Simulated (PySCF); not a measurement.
# TPSS/aug-cc-pVDZ run of GeH3F (fluorogermane)

Aim: the vertical singlet–triplet gap of GeH3F (fluorogermane) at TPSS/aug-cc-pVDZ, from 2 runs. The job is set up through a Python script.

The results are computed with PySCF 2.14.0.

5 further runs of the same task are left out: 2 that didn't finish, 3 set aside as unsound or not needed. Runs told in other sessions of the task aren't counted.

## (1) The structure to begin with

The species is GeH3F (5 atoms), meant as a singlet with charge 0. As SMILES, `[F][GeH3]`. The coordinates come from a PBE0-D4/def2-TZVP relaxation.

Bond lengths: F1–Ge2 1.742 Å, Ge2–H3 1.533 Å, Ge2–H4 1.533 Å, Ge2–H5 1.533 Å. Angles: F1–Ge2–H3 106.2°, F1–Ge2–H4 106.2°, F1–Ge2–H5 106.3°, H3–Ge2–H4 112.5°, H3–Ge2–H5 112.5°, H4–Ge2–H5 112.5°.

## (2) A single-point energy at TPSS/aug-cc-pVDZ

File input.py:

```python
from pyscf import gto, dft

mol = gto.M(
    atom=[
    ('F', (-1.046500, 0.474300, 1.162200)),
    ('Ge', (0.068200, -0.041600, -0.072800)),
    ('H', (1.331000, -0.512000, 0.658600)),
    ('H', (-0.627800, -1.178000, -0.831200)),
    ('H', (0.325100, 1.183600, -0.958100)),
],
    spin=0,
    charge=0,
    max_memory=1860,
    basis='aug-cc-pvdz',
    verbose=3,
)

ks = dft.RKS(mol)
ks.xc = 'tpss'
ks.conv_tol = 1e-10
ks.grids.level = 5
ks.kernel()
if not ks.converged:
    ks = ks.newton().run(ks.mo_coeff, ks.mo_occ)

e_tot = ks.e_tot
print('E = %.10f Eh' % e_tot)
```

On the command line:

```sh
$ OMP_NUM_THREADS=1 python input.py
```

The log of the run:

```text
converged SCF energy = -2178.63689844286
E = -2178.6368984429 Eh
```

It took 21 s on 1 thread of Arm Neoverse V1, shared host; peak memory 0.44 GiB.

## (3) The triplet

File input.py:

```python
from pyscf import gto, dft

mol = gto.Mole()
mol.atom = '''
F   -1.046500   0.474300   1.162200
Ge   0.068200  -0.041600  -0.072800
H    1.331000  -0.512000   0.658600
H   -0.627800  -1.178000  -0.831200
H    0.325100   1.183600  -0.958100
'''
mol.spin = 2
mol.basis = 'aug-cc-pvdz'
mol.verbose = 4
mol.max_memory = 1860
mol.build()

myscf = dft.UKS(mol)
myscf.xc = 'tpss'
myscf.grids.level = 5
myscf.conv_tol = 1e-10
myscf.kernel()
if not myscf.converged:
    myscf = myscf.newton().run(myscf.mo_coeff, myscf.mo_occ)

e_tot = myscf.e_tot
print('E(%s) = %.9f' % ('TPSS', e_tot))
```

On the command line:

```sh
$ OMP_NUM_THREADS=1 python input.py
```

The log of the run:

```text
PySCF version 2.14.0

[INPUT] num. atoms = 5
[INPUT] num. electrons = 44
[INPUT] charge = 0
[INPUT] spin (= nelec alpha-beta = 2S) = 2
[INPUT] symmetry False subgroup None
[INPUT] Mole.unit = angstrom
[INPUT] Symbol           X                Y                Z      unit          X                Y                Z       unit  Magmom
[INPUT]  1 F     -1.046500000000   0.474300000000   1.162200000000 AA   -1.977598389357   0.896297100881   2.196239701970 Bohr   0.0
[INPUT]  2 Ge     0.068200000000  -0.041600000000  -0.072800000000 AA    0.128879321695  -0.078612606782  -0.137572061868 Bohr   0.0
[INPUT]  3 H      1.331000000000  -0.512000000000   0.658600000000 AA    2.515225471796  -0.967539775777   1.244573625639 Bohr   0.0
[INPUT]  4 H     -0.627800000000  -1.178000000000  -0.831200000000 AA   -1.186370061002  -2.226097374738  -1.570740354738 Bohr   0.0
[INPUT]  5 H      0.325100000000   1.183600000000  -0.958100000000 AA    0.614349963096   2.236679841035  -1.810546599946 Bohr   0.0

nuclear repulsion = 126.699029995995
number of shells = 32
number of NR pGTOs = 154
number of NR cGTOs = 86
basis = aug-cc-pvdz
ecp = {}

******** <class 'pyscf.dft.uks.UKS'> ********
method = UKS
initial guess = minao
damping factor = 0
level_shift factor = 0
DIIS = <class 'pyscf.scf.diis.CDIIS'>
diis_start_cycle = 1
diis_space = 8
diis_damp = 0
SCF conv_tol = 1e-10
SCF conv_tol_grad = None
SCF max_cycles = 50
direct_scf = True
direct_scf_tol = 1e-13
number electrons alpha = 23  beta = 21
XC library pyscf.dft.libxc version 7.0.0
    S. Lehtola, C. Steigemann, M. J.T. Oliveira, and M. A.L. Marques.,  SoftwareX 7, 1–5 (2018)
XC functionals = tpss
[... 18 lines left out ...]
[... the frontier-level lines of each cycle are left out ...]
[... 11 lines left out ...]
[... 11 lines left out ...]
[... 6 lines left out ...]
[... 10 lines left out ...]
[... 6 lines left out ...]
[... 6 lines left out ...]
[... 6 lines left out ...]
[... 7 lines left out ...]
[... 11 lines left out ...]
[... 11 lines left out ...]
[... 5 lines left out ...]

cycle= 17 E= -2178.38130437611  delta_E= -3.67e-05  |g|= 0.0128  |ddm|= 0.0084


cycle= 18 E= -2178.38141368961  delta_E= -0.000109  |g|= 0.00852  |ddm|= 0.0143


cycle= 19 E= -2178.3814783437  delta_E= -6.47e-05  |g|= 0.00416  |ddm|= 0.012


cycle= 20 E= -2178.38149791016  delta_E= -1.96e-05  |g|= 0.00078  |ddm|= 0.0144


cycle= 21 E= -2178.38149858114  delta_E= -6.71e-07  |g|= 0.00017  |ddm|= 0.00202


cycle= 22 E= -2178.38149859607  delta_E= -1.49e-08  |g|= 0.000134  |ddm|= 0.00137


cycle= 23 E= -2178.38149861672  delta_E= -2.06e-08  |g|= 7.43e-06  |ddm|= 0.000405


cycle= 24 E= -2178.38149861679  delta_E= -7e-11  |g|= 1.77e-06  |ddm|= 3.08e-05


Extra cycle  E= -2178.38149861674  delta_E= 4.46e-11  |g|= 8.02e-06  |ddm|= 2.62e-05
converged SCF energy = -2178.38149861674  <S^2> = 2.0047628  2S+1 = 3.0031735
E(TPSS) = -2178.381498617
```

It took 90 s on 1 thread of Arm Neoverse V1, shared host; peak memory 0.49 GiB.

## (4) Results

Level: TPSS/aug-cc-pVDZ.

| quantity | value |
| --- | --- |
| singlet: total energy | -2178.63690 Eh |
| singlet: dipole moment | 2.05 D |
| singlet: HOMO energy | -8.38 eV |
| singlet: LUMO energy | -1.17 eV |
| singlet: HOMO–LUMO gap | 7.21 eV |
| triplet: total energy | -2178.38150 Eh |
| triplet: dipole moment | 0.76 D |
| triplet: HOMO energy (highest over α and β) | -2.30 eV |
| triplet: ⟨S²⟩ | 2.005 |
| vertical energy of the triplet above the singlet | 6.950 eV |

In words: At this shape the triplet lies 6.95 eV (160 kcal/mol) above the singlet. Mulliken charges (singlet) run from -0.55 on F1 to +0.31 on Ge2; in a basis this large or diffuse they mean little.
